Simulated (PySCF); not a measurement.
**Pm(OCH3)3: forces at shaken geometries**

How stiff is Pm(OCH3)3? Its atoms are displaced at random by several amounts. It is a constructed species; whether it can be made isn't addressed.

Computed with PySCF 2.14.0. Level: PBE, Pm lcecp-1-SVP with ECP50, O def2-SVP, C def2-SVP, H def2-SVP; scalar-relativistic core potentials, no spin–orbit coupling.

6 further runs of the same task are left out: 1 for a known fault of the program, 5 that didn't finish. Runs told in other sessions of the task aren't counted.

**1. Where the work starts**

16 atoms, charge 0, spin multiplicity 1.

Bond lengths: Pm1–O2 2.130 Å, Pm1–O7 2.130 Å, Pm1–O12 2.130 Å, O2–C3 1.391 Å, C3–H4 1.118 Å, C3–H5 1.118 Å, C3–H6 1.118 Å, O7–C8 1.391 Å, C8–H9 1.118 Å, C8–H10 1.118 Å, C8–H11 1.118 Å, O12–C13 1.391 Å, C13–H14 1.118 Å, C13–H15 1.118 Å, C13–H16 1.118 Å. Angles: O2–Pm1–O7 120.0°, O2–Pm1–O12 120.0°, O7–Pm1–O12 120.0°, Pm1–O2–C3 179.6°, O2–C3–H4 111.9°, O2–C3–H5 112.1°, O2–C3–H6 112.4°, H4–C3–H5 106.5°, H4–C3–H6 106.7°, H5–C3–H6 106.9°, Pm1–O7–C8 179.6°, O7–C8–H9 111.9°, O7–C8–H10 112.1°, O7–C8–H11 112.4°, H9–C8–H10 106.5°, H9–C8–H11 106.7°, H10–C8–H11 106.9°, Pm1–O12–C13 179.6° and more.

Coordinates:

```xyz
16

Pm    0.0000    0.0000   -0.0196
O     2.1300    0.0048   -0.0032
C     3.5211   -0.0010    0.0119
H     3.9506    0.3037   -0.9738
H     3.9367    0.7063    0.7711
H     3.9395   -1.0109    0.2461
O    -1.0692    1.8423   -0.0032
C    -1.7597    3.0499    0.0119
H    -2.2383    3.2695   -0.9738
H    -2.5800    3.0562    0.7711
H    -1.0943    3.9172    0.2461
O    -1.0609   -1.8471   -0.0032
C    -1.7614   -3.0489    0.0119
H    -1.7123   -3.5732   -0.9738
H    -1.3567   -3.7624    0.7711
H    -2.8452   -2.9063    0.2461
```

Formal oxidation states: Pm +3. Each metal's 4 4f electrons lie in its core potential, so multiplicities, spins and levels count the valence alone. An earlier session relaxed this geometry at PBE, Pm lcecp-1-SVP with ECP50, O def2-SVP, C def2-SVP, H def2-SVP (singlet, point group C3).

Its energy there is -379.011603 Eh.

**2. Atoms moved at random, σ = 0.06 Å**

The input, run.py (the lines that set the calculation):

```python
mol = gto.M(atom='''
Pm     0.12108    -0.09871    -0.03311
O      2.08974    -0.06300     0.00294
C      3.51351    -0.03503     0.08305
H      3.99253     0.33869    -0.95986
H      3.95337     0.65265     0.72709
H      4.01466    -1.03219     0.24421
O     -1.11784     1.87345     0.08675
C     -1.75033     2.96352     0.04727
H     -2.11800     3.38070    -0.88061
H     -2.77333     3.13253     0.64481
H     -1.12788     3.86526     0.20886
O     -1.03899    -1.88147    -0.01228
C     -1.79597    -3.08299    -0.04886
H     -1.61637    -3.52715    -0.92347
H     -1.46652    -3.62313     0.66832
H     -2.87965    -2.86313     0.28182''',
    basis={'Pm': 'lcecp-1-SVP', 'O': 'def2-SVP', 'C': 'def2-SVP', 'H': 'def2-SVP'},
    ecp={'Pm': 'lcecp-1-SVP'},
    charge=0, spin=0)
mf = dft.RKS(mol, xc='PBE')
mf.grids.atom_grid = (50, 194)  # f atoms: unpruned, at least (60, 302)
mf = mf.density_fit()  # fitting sets: Pm AutoAux, O def2-universal-JKFIT, C def2-universal-JKFIT, H def2-universal-JKFIT
mf.conv_tol = 1e-08; mf.max_cycle = 55
mf.kernel(dm0)  # dm0: the density of the relaxed state
```

The run is started by

```
$ OMP_NUM_THREADS=4 python run.py
```

Standard output:

```text
init E= -379.012818709942
  HOMO = -0.187674746525043  LUMO = -0.0861610548255953  gap/eV = 2.76233
cycle= 1 E= -378.915104406443  delta_E= 0.0977  |g|= 0.15  |ddm|= 0.763
  HOMO = -0.15209638836844  LUMO = -0.0852453194049438  gap/eV = 1.81911
cycle= 2 E= -378.909538714412  delta_E= 0.00557  |g|= 0.239  |ddm|= 0.388
  HOMO = -0.161325843542103  LUMO = -0.08389053676758  gap/eV = 2.10712
cycle= 3 E= -378.920079003814  delta_E= -0.0105  |g|= 0.0911  |ddm|= 0.234
  HOMO = -0.162575544166942  LUMO = -0.0839798267300402  gap/eV = 2.13870
cycle= 4 E= -378.921725944843  delta_E= -0.00165  |g|= 0.0204  |ddm|= 0.0805
  HOMO = -0.163496737161501  LUMO = -0.0839627693211256  gap/eV = 2.16423
cycle= 5 E= -378.921811404419  delta_E= -8.55e-05  |g|= 0.00765  |ddm|= 0.0211
  HOMO = -0.163468500613077  LUMO = -0.0840904458929401  gap/eV = 2.15999
cycle= 6 E= -378.921822689721  delta_E= -1.13e-05  |g|= 0.00234  |ddm|= 0.00681
  HOMO = -0.163500853799288  LUMO = -0.0840886010974451  gap/eV = 2.16092
cycle= 7 E= -378.92182381647  delta_E= -1.13e-06  |g|= 0.000483  |ddm|= 0.00208
  HOMO = -0.163526945591378  LUMO = -0.0840694753354718  gap/eV = 2.16215
cycle= 8 E= -378.921823857773  delta_E= -4.13e-08  |g|= 0.000278  |ddm|= 0.000686
  HOMO = -0.163497847751266  LUMO = -0.0840708380003576  gap/eV = 2.16132
cycle= 9 E= -378.921823874878  delta_E= -1.71e-08  |g|= 6.61e-05  |ddm|= 0.00029
  HOMO = -0.163501915248889  LUMO = -0.0840730912307421  gap/eV = 2.16137
cycle= 10 E= -378.921823875781  delta_E= -9.03e-10  |g|= 1.92e-05  |ddm|= 7.01e-05
  HOMO = -0.163501130977288  LUMO = -0.0840730725720569  gap/eV = 2.16135
Extra cycle  E= -378.921823875627  delta_E= 1.54e-10  |g|= 3.2e-05  |ddm|= 4.33e-05
converged SCF energy = -378.921823875627
```

It took 10 s on 4 threads of AMD EPYC 7R43 (Zen 3), shared host.

Result: E = -378.921824 Eh (+2.443 eV from the relaxed state), HOMO -4.45 eV, LUMO -2.29 eV, Mulliken charge on Pm1 +1.04 e, largest force component 7.308 eV/Å. 

| atom | Fx | Fy | Fz (eV/Å) |
| --- | --- | --- | --- |
| Pm1 | -4.927 | 1.464 | 0.076 |
| O2 | 4.812 | 0.010 | 0.521 |
| C3 | -0.112 | -1.345 | -4.323 |
| H4 | -1.006 | -0.757 | 1.525 |
| H5 | 0.482 | 1.827 | 2.243 |
| H6 | -0.586 | 0.218 | 0.103 |
| O7 | 3.201 | -6.428 | -0.055 |
| C8 | -3.414 | 5.447 | 0.989 |
| H9 | -0.686 | -0.499 | -2.216 |
| H10 | 1.455 | -0.608 | -0.043 |
| H11 | 0.481 | 0.652 | 1.203 |
| O12 | 0.154 | 0.234 | -0.199 |
| C13 | -3.225 | 7.308 | 0.085 |
| H14 | 0.011 | -2.363 | -4.413 |
| H15 | 2.646 | -4.796 | 5.604 |
| H16 | 0.713 | -0.364 | -1.099 |

**3. Atoms moved at random, σ = 0.1 Å**

The input, run.py (the lines that set the calculation):

```python
mol = gto.M(atom='''
Pm     0.05412     0.12196    -0.08657
O      2.12417     0.06349    -0.09918
C      3.56139    -0.09610    -0.08999
H      4.02991     0.34474    -0.95072
H      4.04423     0.73347     0.93057
H      3.87689    -1.04477     0.24084
O     -1.04400     1.88752    -0.04694
C     -1.82863     2.97839     0.15719
H     -2.15344     3.26025    -0.87513
H     -2.59833     3.07003     0.65281
H     -1.06674     3.85671     0.28185
O     -1.19586    -1.97550    -0.01584
C     -1.74397    -3.04581     0.08750
H     -1.83087    -3.47460    -0.88976
H     -1.33909    -3.78945     0.64422
H     -2.88979    -2.89034     0.19610''',
    basis={'Pm': 'lcecp-1-SVP', 'O': 'def2-SVP', 'C': 'def2-SVP', 'H': 'def2-SVP'},
    ecp={'Pm': 'lcecp-1-SVP'},
    charge=0, spin=0)
mf = dft.RKS(mol, xc='PBE')
mf.grids.atom_grid = (50, 194)  # f atoms: unpruned, at least (60, 302)
mf = mf.density_fit()  # fitting sets: Pm AutoAux, O def2-universal-JKFIT, C def2-universal-JKFIT, H def2-universal-JKFIT
mf.conv_tol = 1e-08; mf.max_cycle = 55
mf.kernel(dm0)  # dm0: the density of the relaxed state
```

The run is started by

```
$ OMP_NUM_THREADS=4 python run.py
```

Standard output:

```text
init E= -378.935192964705
  HOMO = -0.18023947669914  LUMO = -0.113140855415917  gap/eV = 1.82585
cycle= 1 E= -378.843391978226  delta_E= 0.0918  |g|= 0.211  |ddm|= 0.892
  HOMO = -0.136138397261153  LUMO = -0.0926743281309399  gap/eV = 1.18272
cycle= 2 E= -378.836759238171  delta_E= 0.00663  |g|= 0.279  |ddm|= 0.493
  HOMO = -0.152583381664531  LUMO = -0.0879964276961509  gap/eV = 1.75750
cycle= 3 E= -378.850591783605  delta_E= -0.0138  |g|= 0.146  |ddm|= 0.343
  HOMO = -0.143911041604337  LUMO = -0.0895710159526324  gap/eV = 1.47867
cycle= 4 E= -378.855205255804  delta_E= -0.00461  |g|= 0.0287  |ddm|= 0.142
  HOMO = -0.146708007628451  LUMO = -0.0901631795647191  gap/eV = 1.53866
cycle= 5 E= -378.855400292784  delta_E= -0.000195  |g|= 0.00667  |ddm|= 0.0321
  HOMO = -0.146430527462719  LUMO = -0.090370481238498  gap/eV = 1.52547
cycle= 6 E= -378.85540891121  delta_E= -8.62e-06  |g|= 0.00443  |ddm|= 0.00959
  HOMO = -0.146712580629003  LUMO = -0.0903467759029581  gap/eV = 1.53379
cycle= 7 E= -378.855412689919  delta_E= -3.78e-06  |g|= 0.00118  |ddm|= 0.00412
  HOMO = -0.146630621582791  LUMO = -0.0903127905827006  gap/eV = 1.53249
cycle= 8 E= -378.85541302268  delta_E= -3.33e-07  |g|= 0.000256  |ddm|= 0.00126
  HOMO = -0.14663503840125  LUMO = -0.0903066154009515  gap/eV = 1.53277
cycle= 9 E= -378.855413036549  delta_E= -1.39e-08  |g|= 9.09e-05  |ddm|= 0.000289
  HOMO = -0.146633860372358  LUMO = -0.0903125992653813  gap/eV = 1.53258
cycle= 10 E= -378.85541303815  delta_E= -1.6e-09  |g|= 5.31e-05  |ddm|= 0.000125
  HOMO = -0.146635906105743  LUMO = -0.0903112950380773  gap/eV = 1.53267
Extra cycle  E= -378.855413034572  delta_E= 3.58e-09  |g|= 0.000142  |ddm|= 0.000146
converged SCF energy = -378.855413034572
```

Wall time 10 s (4 threads of AMD EPYC 7R43 (Zen 3), shared host).

It gives: E = -378.855413 Eh (+4.250 eV from the relaxed state), HOMO -3.99 eV, LUMO -2.46 eV, Mulliken charge on Pm1 +1.05 e, largest force component 12.255 eV/Å. 

| atom | Fx | Fy | Fz (eV/Å) |
| --- | --- | --- | --- |
| Pm1 | -1.904 | -2.951 | -0.015 |
| O2 | 2.630 | -0.445 | -0.256 |
| C3 | -1.808 | 4.705 | 3.881 |
| H4 | 0.508 | 0.012 | -1.112 |
| H5 | -1.080 | -2.183 | -2.651 |
| H6 | 0.593 | -1.971 | 0.157 |
| O7 | -0.112 | -1.743 | 1.130 |
| C8 | 10.336 | 2.720 | -8.409 |
| H9 | -0.578 | 0.265 | -0.107 |
| H10 | -8.531 | -0.055 | 6.734 |
| H11 | -1.355 | -0.510 | 0.719 |
| O12 | 7.301 | 12.255 | 0.008 |
| C13 | -7.594 | -4.313 | -2.178 |
| H14 | -0.063 | -1.785 | -2.044 |
| H15 | 1.455 | -3.147 | 3.068 |
| H16 | 0.201 | -0.854 | 1.075 |

**4. Atoms moved at random, σ = 0.1 Å**

The input, run.py (the lines that set the calculation):

```python
mol = gto.M(atom='''
Pm     0.13203    -0.11035     0.17896
O      2.09981     0.11458     0.08714
C      3.58536    -0.02968     0.08257
H      3.86302     0.42502    -1.15255
H      3.91925     0.64501     0.75033
H      3.78565    -1.05374     0.20558
O     -1.04851     1.81756     0.09479
C     -1.89977     3.18117     0.01179
H     -2.30306     3.16450    -1.11941
H     -2.41522     2.79346     0.89706
H     -0.89946     3.99064     0.31636
O     -1.11092    -1.65895    -0.07097
C     -1.70916    -2.98817     0.07880
H     -1.75252    -3.68907    -0.81874
H     -1.48295    -3.80688     0.57051
H     -2.76356    -2.79508     0.02474''',
    basis={'Pm': 'lcecp-1-SVP', 'O': 'def2-SVP', 'C': 'def2-SVP', 'H': 'def2-SVP'},
    ecp={'Pm': 'lcecp-1-SVP'},
    charge=0, spin=0)
mf = dft.RKS(mol, xc='PBE')
mf.grids.atom_grid = (50, 194)  # f atoms: unpruned, at least (60, 302)
mf = mf.density_fit()  # fitting sets: Pm AutoAux, O def2-universal-JKFIT, C def2-universal-JKFIT, H def2-universal-JKFIT
mf.conv_tol = 1e-08; mf.max_cycle = 55
mf.kernel(dm0)  # dm0: the density of the relaxed state
```

The run is started by

```
$ OMP_NUM_THREADS=4 python run.py
```

Standard output:

```text
init E= -378.545576345394
  HOMO = -0.308528594706794  LUMO = -0.164057111927541  gap/eV = 3.93127
cycle= 1 E= -378.740895587989  delta_E= -0.195  |g|= 0.554  |ddm|= 1.29
  HOMO = -0.0463530692140503  LUMO = -0.0123168333681321  gap/eV = 0.92617
cycle= 2 E= -375.712110539638  delta_E= 3.03  |g|= 2.92  |ddm|= 3.28
  HOMO = -0.177160670740448  LUMO = -0.0505492668468044  gap/eV = 3.44527
cycle= 3 E= -378.76615598531  delta_E= -3.05  |g|= 0.489  |ddm|= 3.09
  HOMO = -0.158957996134853  LUMO = -0.0613197600246664  gap/eV = 2.65687
cycle= 4 E= -378.816585400566  delta_E= -0.0504  |g|= 0.19  |ddm|= 0.507
  HOMO = -0.159377069147226  LUMO = -0.0744828925757837  gap/eV = 2.31009
cycle= 5 E= -378.822677421938  delta_E= -0.00609  |g|=  0.1  |ddm|= 0.235
  HOMO = -0.154652833442604  LUMO = -0.0712516487720549  gap/eV = 2.26946
cycle= 6 E= -378.82460310414  delta_E= -0.00193  |g|= 0.0356  |ddm|= 0.0946
  HOMO = -0.154357854794087  LUMO = -0.069494033999046  gap/eV = 2.30926
cycle= 7 E= -378.824920481329  delta_E= -0.000317  |g|= 0.0101  |ddm|= 0.0389
  HOMO = -0.155410145316123  LUMO = -0.0698801311877659  gap/eV = 2.32739
cycle= 8 E= -378.824940417856  delta_E= -1.99e-05  |g|= 0.00457  |ddm|= 0.00996
  HOMO = -0.155707582625024  LUMO = -0.0699334115523911  gap/eV = 2.33403
cycle= 9 E= -378.824944062076  delta_E= -3.64e-06  |g|= 0.00204  |ddm|= 0.00403
  HOMO = -0.155816310725966  LUMO = -0.0698949196446215  gap/eV = 2.33804
cycle= 10 E= -378.824944929757  delta_E= -8.68e-07  |g|= 0.000606  |ddm|= 0.00196
  HOMO = -0.155829273743048  LUMO = -0.0698850422246053  gap/eV = 2.33866
cycle= 11 E= -378.824945010244  delta_E= -8.05e-08  |g|= 0.00018  |ddm|= 0.000561
  HOMO = -0.155854768017128  LUMO = -0.0698931573868364  gap/eV = 2.33913
cycle= 12 E= -378.824945018178  delta_E= -7.93e-09  |g|= 2.67e-05  |ddm|= 0.00021
  HOMO = -0.155847846708916  LUMO = -0.0698897340549429  gap/eV = 2.33904
Extra cycle  E= -378.824945017972  delta_E= 2.06e-10  |g|= 4.18e-05  |ddm|= 8.13e-05
converged SCF energy = -378.824945017972
```

Run time: 12 s. Hardware: 4 threads of AMD EPYC 7R43 (Zen 3), shared host.

Read off: E = -378.824945 Eh (+5.079 eV from the relaxed state), HOMO -4.24 eV, LUMO -1.90 eV, Mulliken charge on Pm1 +0.93 e, largest force component 7.035 eV/Å. 

| atom | Fx | Fy | Fz (eV/Å) |
| --- | --- | --- | --- |
| Pm1 | -2.802 | 4.392 | 0.345 |
| O2 | 4.987 | -0.453 | 0.210 |
| C3 | -4.489 | 1.254 | -7.035 |
| H4 | -0.035 | -1.532 | 3.515 |
| H5 | 2.035 | 2.531 | 2.915 |
| H6 | 1.062 | -1.850 | 0.247 |
| O7 | -0.056 | 0.358 | -0.638 |
| C8 | 5.566 | -2.293 | -0.654 |
| H9 | 0.342 | 0.662 | 2.572 |
| H10 | -1.425 | 1.376 | -0.046 |
| H11 | -3.504 | -1.527 | -1.120 |
| O12 | -1.273 | -5.450 | 0.434 |
| C13 | -2.093 | 4.923 | -5.800 |
| H14 | 0.768 | 1.181 | -1.218 |
| H15 | 2.368 | -3.586 | 5.223 |
| H16 | -1.451 | 0.013 | 1.049 |

**5. Results**

| σ (Å) | energy rise (eV) | harmonic estimate −½ F·u (eV) | largest force component (eV/Å) |
| --- | --- | --- | --- |
| 0.06 | 2.443 | 2.579 | 7.31 |
| 0.1 | 4.250 | 4.229 | 12.25 |
| 0.1 | 5.079 | 4.561 | 7.04 |

Every displacement raises the energy. For a harmonic well the rise equals −½ F·u; the two differ by at most 10 % here (a move with σ = 0.1 Å), from anharmonicity, the grid and the small forces left at the relaxed point. The largest moves cost over 1 eV, far outside the harmonic range, so agreement there can come from errors that cancel between squeezed and stretched bonds. The bases are small and lack diffuse functions. Spin–orbit coupling is left out. The core potential fixes the 4f count, so no charge can pass from the ligands into that shell.
